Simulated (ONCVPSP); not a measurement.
**Co: generating and testing an ONCV potential**

Do these settings give a usable potential? It is generated, then checked for transferability, scattering, ghosts and hardness.

Method: ONCVPSP 4.0.1.1 (patched build), PBEsol, scalar-relativistic.

### Step 1. Settings

Typed settings, in words:

```json
{"element": "cobalt (Co, Z = 27)", "type": "optimised norm-conserving Vanderbilt (ONCV)", "frozen core": "[Ne]", "valence charge": "17", "reference configuration": "3s2 3p6 3d7 4s2", "partial waves": "3s+4s: rc 1.30 bohr, ncon 4, nbas 7, qcut 11.9 1/bohr, 3 projectors, debl 1.7 Ha; 3p: rc 0.85 bohr, ncon 5, nbas 9, qcut 11.7 1/bohr, 2 projectors, debl 2.3 Ha; 3d: rc 0.90 bohr, ncon 4, nbas 9, qcut 20.7 1/bohr, 2 projectors, debl 2 Ha", "local potential": "polynomial inside 0.80 bohr (lpopt 1, dvloc0 1 Ha)", "core correction": "Teter function, fcfact 4, rcfact 1.7"}
```

The outer shells as boxes (Hund's rule for the drawing; the calculation is spin-unpolarised):

```
[Ne] core
3s [↑↓]
3p [↑↓][↑↓][↑↓]
3d [↑↓][↑↓][↑ ][↑ ][↑ ]
4s [↑↓]
```

An earlier all-electron run gives the scale for the radii.

All-electron outer shells of the reference configuration (PBEsol, scalar-relativistic, ld1.x):

| shell | level (eV) | outermost node (bohr) | outermost maximum (bohr) |
| --- | --- | --- | --- |
| 2p | -769.45 | – | 0.17 |
| 3s | -102.14 | 0.31 | 0.66 |
| 3p | -65.51 | 0.28 | 0.68 |
| 3d | -8.23 | – | 0.66 |
| 4s | -5.49 | 0.96 | 2.32 |
| 4p | -1.25 | 1.05 | 3.21 |

### Step 2. The generation run

Input file Co.dat:

```
# ATOM AND REFERENCE CONFIGURATION
# atsym  z   nc   nv     iexc    psfile
  Co 27.00    3    4  -116133      upf
#
#   n    l    f
    1    0    2.00
    2    0    2.00
    2    1    6.00
    3    0    2.00
    3    1    6.00
    3    2    7.00
    4    0    2.00
#
# PSEUDOPOTENTIAL AND OPTIMIZATION
# lmax
    2
#
#   l,   rc,      ep,       ncon, nbas, qcut
    0    1.30    0.00    4    7   11.90
    1    0.85    0.00    5    9   11.70
    2    0.90    0.00    4    9   20.70
#
# LOCAL POTENTIAL
# lloc, lpopt,  rc(5),   dvloc0
    4    1    0.80    1.00
#
# VANDERBILT-KLEINMAN-BYLANDER PROJECTORs
# l, nproj, debl
    0    3    1.70
    1    2    2.30
    2    2    2.00
#
# MODEL CORE CHARGE
# icmod, fcfact, rcfact
    3    4.00    1.70
#
# LOG DERIVATIVE ANALYSIS
# epsh1, epsh2, depsh
   -5.00    5.00    0.04
#
# OUTPUT GRID
# rlmax, drl
    6.00    0.01
#
# TEST CONFIGURATIONS
# ncnf
    4
# nvcnf
#   n    l    f
    4
    3    0    2.00
    3    1    6.00
    3    2    7.00
    4    0    1.00
#
    4
    3    0    2.00
    3    1    6.00
    3    2    7.00
    4    0    0.00
#
    4
    3    0    2.00
    3    1    6.00
    3    2    6.00
    4    0    0.00
#
    4
    3    0    2.00
    3    1    6.00
    3    2    8.00
    4    0    0.00
#
```

Command:

```
$ oncvpsp.x < Co.dat > Co.out
```

What the program wrote to Co.out (without the consistency checks and plot data):

```text
ONCVPSP  (Optimized Norm-Conservinng Vanderbilt PSeudopotential)
scalar-relativistic version 4.0.1.1, modified

#   n    l    f        energy (Ha)
    1    0    2.00    -2.7876397E+02
    2    0    2.00    -3.3003638E+01
    2    1    6.00    -2.8276911E+01
    3    0    2.00    -3.7534896E+00
    3    1    6.00    -2.4074667E+00
    3    2    7.00    -3.0244096E-01
    4    0    2.00    -2.0173199E-01

Reference configufation results
  iterations    31
  all-electron total energy (Ha)   -1.39190198D+03

Begin loop to  construct optimized pseudo wave functions
and semi-local pseudopoentials for all angular momenta

   Wellstate for l =  0  n =  5
     eigenvalue =   1.4983
     asymptotic potential =   1.9983
     half-point radius =  3.0742

Calculating optimized projector #   1

 for l=   0

    Fraction of norm inside rc  0.947883
    Optimizing pswf for qcut=  11.91 a_B^-1,  ecut=  70.96 Ha
    Residual kinetic energy error=  5.87D-08 Ha

    Energy error per electron        Cutoff
         Ha          eV             Ha
         0.01000     0.27211       30.29
         0.00100     0.02721       41.28
         0.00010     0.00272       50.10
         0.00001     0.00027       57.18

Calculating optimized projector #   2

 for l=   0

    Fraction of norm inside rc  0.040595
    Optimizing pswf for qcut=  11.91 a_B^-1,  ecut=  70.96 Ha
    Residual kinetic energy error=  1.30D-08 Ha

    Energy error per electron        Cutoff
         Ha          eV             Ha
         0.01000     0.27211       16.34
         0.00100     0.02721       33.84
         0.00010     0.00272       44.86
         0.00001     0.00027       53.60

Calculating optimized projector #   3

 for l=   0

    Fraction of norm inside rc  0.071257
    Optimizing pswf for qcut=  11.91 a_B^-1,  ecut=  70.96 Ha
    Residual kinetic energy error=  4.41D-08 Ha

    Energy error per electron        Cutoff
         Ha          eV             Ha
         0.01000     0.27211       24.78
         0.00100     0.02721       38.49
         0.00010     0.00272       48.99
         0.00001     0.00027       57.33

WARNING wellstate: negative energy specified for n= 4 l=  1
WARNING scattering state with energy  0.25000000
WARNING will be used for the first projector

   Wellstate for l =  1  n =  4
     eigenvalue =   0.2500
     asymptotic potential =   0.7500
     half-point radius =  3.2960

Calculating optimized projector #   1

 for l=   1

    Fraction of norm inside rc  0.599708
    Optimizing pswf for qcut=  11.69 a_B^-1,  ecut=  68.29 Ha
    Residual kinetic energy error=  6.29D-04 Ha

    Energy error per electron        Cutoff
         Ha          eV             Ha
         0.01000     0.27211       27.65
         0.00100     0.02721       62.80
         0.00010     0.00272      276.48
         0.00001     0.00027      356.17

Calculating optimized projector #   2

 for l=   1

    Fraction of norm inside rc  0.042702
    Optimizing pswf for qcut=  11.69 a_B^-1,  ecut=  68.29 Ha
    Residual kinetic energy error=  6.91D-05 Ha

    Energy error per electron        Cutoff
         Ha          eV             Ha
         0.01000     0.27211       21.43
         0.00100     0.02721       29.86
         0.00010     0.00272       64.61
         0.00001     0.00027      182.63

   Wellstate for l =  2  n =  4
     eigenvalue =   1.6976
     asymptotic potential =   2.1976
     half-point radius =  2.2438

Calculating optimized projector #   1

 for l=   2

    Fraction of norm inside rc  0.487425
    Optimizing pswf for qcut=  20.71 a_B^-1,  ecut= 214.36 Ha
    Residual kinetic energy error=  3.23D-07 Ha

    Energy error per electron        Cutoff
         Ha          eV             Ha
         0.01000     0.27211      105.33
         0.00100     0.02721      132.20
         0.00010     0.00272      154.29
         0.00001     0.00027      171.91

Calculating optimized projector #   2

 for l=   2

    Fraction of norm inside rc  0.123689
    Optimizing pswf for qcut=  20.71 a_B^-1,  ecut= 214.36 Ha
    Residual kinetic energy error=  4.68D-09 Ha

    Energy error per electron        Cutoff
         Ha          eV             Ha
         0.01000     0.27211       98.54
         0.00100     0.02721      127.42
         0.00010     0.00272      151.56
         0.00001     0.00027      170.87

Construct Vanderbilt / Kleinmman-Bylander projectors

B matrix Hermiticity error, ll=   0
   1   2    3.5529E-04
   1   3   -6.4425E-04
   2   3    6.1338E-05

  Orthonormal projector coefficients  2.1358E+01  4.8725E+00  6.5356E-01

B matrix Hermiticity error, ll=   1
   1   2    3.2466E-04

  Orthonormal projector coefficients  8.2246E+00  2.9206E+00

B matrix Hermiticity error, ll=   2
   1   2    2.9387E-04

  Orthonormal projector coefficients -2.3308E+01 -4.9656E+00

Model core correction analysis
  based on d2Exc/dn_idn_j

d2excae - all-electron derivatives

   -4.242668D-02   -3.948250D-02   -2.878122D-02   -1.931440D-03
   -3.948271D-02   -3.791519D-02   -2.842572D-02   -2.343743D-03
   -2.878163D-02   -2.842596D-02   -2.612474D-02   -7.052693D-03
   -1.931393D-03   -2.343608D-03   -7.050975D-03   -3.229030D-02

d2excps - pseudofunction derivatives with no core correction

   -4.604389D-02   -4.116225D-02   -3.240765D-02   -2.239912D-03
   -4.116261D-02   -3.971678D-02   -3.161072D-02   -2.434478D-03
   -3.240832D-02   -3.161093D-02   -2.829725D-02   -7.249431D-03
   -2.239815D-03   -2.434341D-03   -7.247717D-03   -3.231104D-02

rms 2nd derivative error    2.144323E-03

rmatch, rhocmatch    0.3827   59.9550

Teter function model core charge with specified parameters

d2excps - pseudofunction derivatives with core correction

   -3.694860D-02   -3.588301D-02   -2.772232D-02   -1.667669D-03
   -3.588299D-02   -3.567113D-02   -2.790674D-02   -2.109518D-03
   -2.772251D-02   -2.790693D-02   -2.486931D-02   -6.963722D-03
   -1.667594D-03   -2.109369D-03   -6.962000D-03   -3.227554D-02

rms 2nd derivative error    2.024573E-03

Pseudoatom total energy -146.170234

Diagnostic tests using Vanderbilt-Kleinman-Bylander pseudopotentials
  1 or more projectors used as specified by nproj input data

   l    rcore       rmatch      e in        delta e   norm test  slope test

   0   1.3044825   1.3440894  -3.7534896   0.0000065   1.0002030   1.0001891
   0   1.3044825   1.3440894  -0.2017320   0.0000056   1.0000477   1.0000362
   0   1.3044825   1.3440894   1.4982680   0.0000797   1.0002958   1.0002958

   1   0.8530640   0.8789649  -2.4074667  -0.0000416   1.0001875   1.0002653
   1   0.8530640   0.8789649   0.2500000   0.0000645   1.0004281   1.0004281

   2   0.9002507   0.9275842  -0.3024410   0.0000110   1.0001277   1.0001094
   2   0.9002507   0.9275842   1.6975590  -0.0000210   1.0003668   1.0003668

 Testing for bound ghosts
   n   l    E NL Schr. Eq   E Basis Diag.   E Cutoff

   1   0       -3.753483       -3.753481    155.22
   2   0       -0.201726       -0.058268    155.22

   2   1       -2.407508       -2.402779    542.16

   3   2       -0.302430       -0.259048    546.02

 Testing for highly-localized positive-energy ghosts
       l    <radius>/rc     E Basis Diag.   E Cutoff

Test configuration 0

   n   l     f        eae           eps        diff
   1   0  2.0000 -278.76397181
   2   0  2.0000  -33.00363803
   2   1  6.0000  -28.27691133
   3   0  2.0000   -3.75348965   -3.75348313    6.52D-06
   3   1  6.0000   -2.40746673   -2.40750833   -4.16D-05
   3   2  7.0000   -0.30244096   -0.30242997    1.10D-05
   4   0  2.0000   -0.20173199   -0.20172636    5.63D-06

    Total energies and differences
      AE_ref= -1.39190198D+03  AE_tst= -1.39190198D+03  dif=  0.00D+00
      PS_ref= -1.46170234D+02  PS_tst= -1.46170234D+02  dif= -3.41D-13
      PSP excitation error=  3.41D-13

Test configuration 1

   n   l     f        eae           eps        diff
   1   0  2.0000 -279.09026526
   2   0  2.0000  -33.32272460
   2   1  6.0000  -28.59660549
   3   0  2.0000   -4.07783580   -4.07760084    2.35D-04
   3   1  6.0000   -2.73232393   -2.73224503    7.89D-05
   3   2  7.0000   -0.62431928   -0.62437272   -5.34D-05
   4   0  1.0000   -0.46887389   -0.46883810    3.58D-05

    Total energies and differences
      AE_ref= -1.39190198D+03  AE_tst= -1.39156955D+03  dif=  3.32D-01
      PS_ref= -1.46170234D+02  PS_tst= -1.45837787D+02  dif=  3.32D-01
      PSP excitation error= -1.56D-05

Test configuration 2

   n   l     f        eae           eps        diff
   1   0  2.0000 -279.46978424
   2   0  2.0000  -33.69111342
   2   1  6.0000  -28.96592460
   3   0  2.0000   -4.45274465   -4.45222356    5.21D-04
   3   1  6.0000   -3.10755214   -3.10729887    2.53D-04
   3   2  7.0000   -0.99352301   -0.99368731   -1.64D-04

    Total energies and differences
      AE_ref= -1.39190198D+03  AE_tst= -1.39095592D+03  dif=  9.46D-01
      PS_ref= -1.46170234D+02  PS_tst= -1.45224168D+02  dif=  9.46D-01
      PSP excitation error= -6.21D-06

Test configuration 3

   n   l     f        eae           eps        diff
   1   0  2.0000 -280.20169538
   2   0  2.0000  -34.44499710
   2   1  6.0000  -29.71778738
   3   0  2.0000   -5.16071009   -5.16211392   -1.40D-03
   3   1  6.0000   -3.80682645   -3.80711163   -2.85D-04
   3   2  6.0000   -1.65852407   -1.65860666   -8.26D-05

    Total energies and differences
      AE_ref= -1.39190198D+03  AE_tst= -1.38963893D+03  dif=  2.26D+00
      PS_ref= -1.46170234D+02  PS_tst= -1.43906967D+02  dif=  2.26D+00
      PSP excitation error= -2.12D-04

Test configuration 4

   n   l     f        eae           eps        diff
   1   0  2.0000 -278.88378309
   2   0  2.0000  -33.09192581
   2   1  6.0000  -28.36817564
   3   0  2.0000   -3.86991261   -3.86858691    1.33D-03
   3   1  6.0000   -2.53017866   -2.52944603    7.33D-04
   3   2  8.0000   -0.44916231   -0.44920052   -3.82D-05

    Total energies and differences
      AE_ref= -1.39190198D+03  AE_tst= -1.39166594D+03  dif=  2.36D-01
      PS_ref= -1.46170234D+02  PS_tst= -1.45934313D+02  dif=  2.36D-01
      PSP excitation error=  1.24D-04
```

Run time: 7.4 s. Hardware: 1 thread of Neoverse-N1, shared host.

The projector energies used in the p channel were -2.407, 0.250 Ha; the program set a typed value aside.

Partial waves on a coarse radial grid (AE all-electron, PS pseudo):

```csv
r (bohr),3s AE,3s PS
0.065,0.0961,0.1329
0.130,-0.5447,0.2697
0.195,-0.6540,0.4127
0.260,-0.3607,0.5608
0.325,0.0818,0.7096
0.390,0.5103,0.8516
0.455,0.8512,0.9778
0.520,1.0844,1.0793
0.585,1.2166,1.1491
0.650,1.2670,1.1836
0.715,1.2568,1.1828
0.780,1.2048,1.1500
0.845,1.1268,1.0914
0.910,1.0341,1.0140
0.975,0.9355,0.9256
1.040,0.8368,0.8326
1.105,0.7417,0.7402
1.170,0.6525,0.6521
1.235,0.5706,0.5704
1.300,0.4964,0.4963
1.365,0.4301,0.4300
1.430,0.3713,0.3712
1.495,0.3195,0.3195
1.560,0.2743,0.2743
1.625,0.2349,0.2349
1.690,0.2008,0.2007
```

Densities times 4π (e/bohr³); a dash where the program caps the true core:

```csv
r (bohr),pseudo valence,true core,model core
0.065,10.19,–,232.3
0.195,25.89,–,180.1
0.325,52.15,147.2,106.8
0.455,59.77,18.84,46.95
0.585,49.65,2.206,14.4
0.715,34.53,0.2505,2.7
0.845,21.54,0.02826,0.2108
0.975,12.73,0.003209,4.651e-05
1.105,7.42,0.0003695,0.004779
1.235,4.384,4.277e-05,0.0004944
1.365,2.679,5.024e-06,0.0001437
1.495,1.712,6.213e-07,0.0001413
1.625,1.151,1e-07,2.885e-07
```

### Step 3. Transferability, from the output's test configurations

Excitation and ionisation energies from 3s2 3p6 3d7 4s2, with the error of the potential.

| valence configuration | charge | ΔE all-electron (eV) | error AE − PS (meV) |
| --- | --- | --- | --- |
| 3s2 3p6 3d7 4s1 | +1 | 9.046 | -0.4 |
| 3s2 3p6 3d7 4s0 | +2 | 25.744 | -0.2 |
| 3s2 3p6 3d6 4s0 | +3 | 61.581 | -5.8 |
| 3s2 3p6 3d8 4s0 | +1 | 6.423 | +3.4 |

### Step 4. Does it scatter like the atom?

Taken from the files of the generation run. The phase is arctan(r·R′/R) of the radial function R, unwrapped, with energies in Ha. A pole is an energy at which the radial function vanishes at the test radius. The pseudo phase is shifted by a multiple of π to meet the all-electron one at the reference energy. Levels narrower than the energy grid can be missing from the poles. The last column is the largest difference on the grid between −0.5 and +0.5 Ha.

```tsv
channel	radius (bohr)	reference (Ha)	poles AE	poles PS	window around the reference with phases within 0.05 rad (Ha)	largest difference near zero (rad)
s	1.32	-0.20	-3.16	-3.16	the whole range	0.000
p	0.86	-2.41	3.25	3.25	the whole range	0.000
d	0.91	-0.30	3.29	3.29	the whole range	0.000
```

Phases (rad) along the scan:

```csv
E (Ha),s AE,s PS,p AE,p PS
-4.96,0.710,0.710,-0.120,-0.121
-4.48,-0.094,-0.093,-0.361,-0.361
-4.00,-1.092,-1.092,-0.583,-0.583
-3.52,-1.448,-1.448,-0.770,-0.770
-3.04,-1.600,-1.600,-0.922,-0.922
-2.56,-1.691,-1.691,-1.042,-1.042
-2.08,-1.759,-1.759,-1.138,-1.138
-1.60,-1.820,-1.820,-1.214,-1.214
-1.12,-1.883,-1.883,-1.277,-1.277
-0.64,-1.954,-1.954,-1.330,-1.330
-0.16,-2.043,-2.043,-1.374,-1.374
0.32,-2.163,-2.163,-1.412,-1.412
0.80,-2.337,-2.337,-1.445,-1.445
1.28,-2.605,-2.605,-1.475,-1.475
1.76,-2.998,-2.998,-1.501,-1.501
2.24,-3.454,-3.454,-1.526,-1.526
2.72,-3.826,-3.826,-1.548,-1.548
3.20,-4.074,-4.074,-1.569,-1.569
3.68,-4.233,-4.233,-1.588,-1.589
4.16,-4.341,-4.341,-1.607,-1.607
4.64,-4.418,-4.418,-1.626,-1.626
```

### Step 5. Convergence and ghost test

Read off the output, the cutoffs (Ha) at which the residual kinetic energy of the hardest occupied pseudo-wave falls to 1 and 0.1 mHa per electron: 132 Ha and 276 Ha.

The program's own ghost test: no bound ghost flagged; no localised positive-energy state flagged.

Cutoff (Ha) at which the first wave of each channel reaches a given error (Ha per electron):

```csv
error,s,p,d
1.0e-02,30.3,27.6,105.3
3.2e-03,36.2,48.2,119.6
1.0e-03,41.3,62.8,132.2
3.2e-04,45.6,107.4,143.6
1.0e-04,50.1,276.5,154.3
3.2e-05,53.7,329.0,163.8
1.0e-05,57.2,356.2,171.9
```

### Step 6. Summary of results

| quantity | value |
| --- | --- |
| cutoffs for 1 and 0.1 mHa per electron, occupied waves | 132 Ha and 276 Ha |
| bound ghosts | none found |
| GHOST(+) flags | none at low energy |
| largest test error (AE − PS) | -5.8 meV, for 3s2 3p6 3d6 4s0 |
| largest phase difference near zero energy, channels read | 0.000 rad |
| rms error of d²Exc/dn², without and with the model core | 2.14 and 2.02 mHa |
| projector energies reset by the program | p: -2.407, 0.250 Ha |

By total energies transferability is good: the largest error is 5.8 meV on 61.6 eV, for 3s2 3p6 3d6 4s0. The potential is very hard: the looser tolerance needs 132 Ha. At the looser tolerance the 3d wave is the slowest; 3p needs 63 Ha. No bound ghost shows below the valence levels. Near zero energy the phases of the channels with partial waves agree within 0.001 rad.
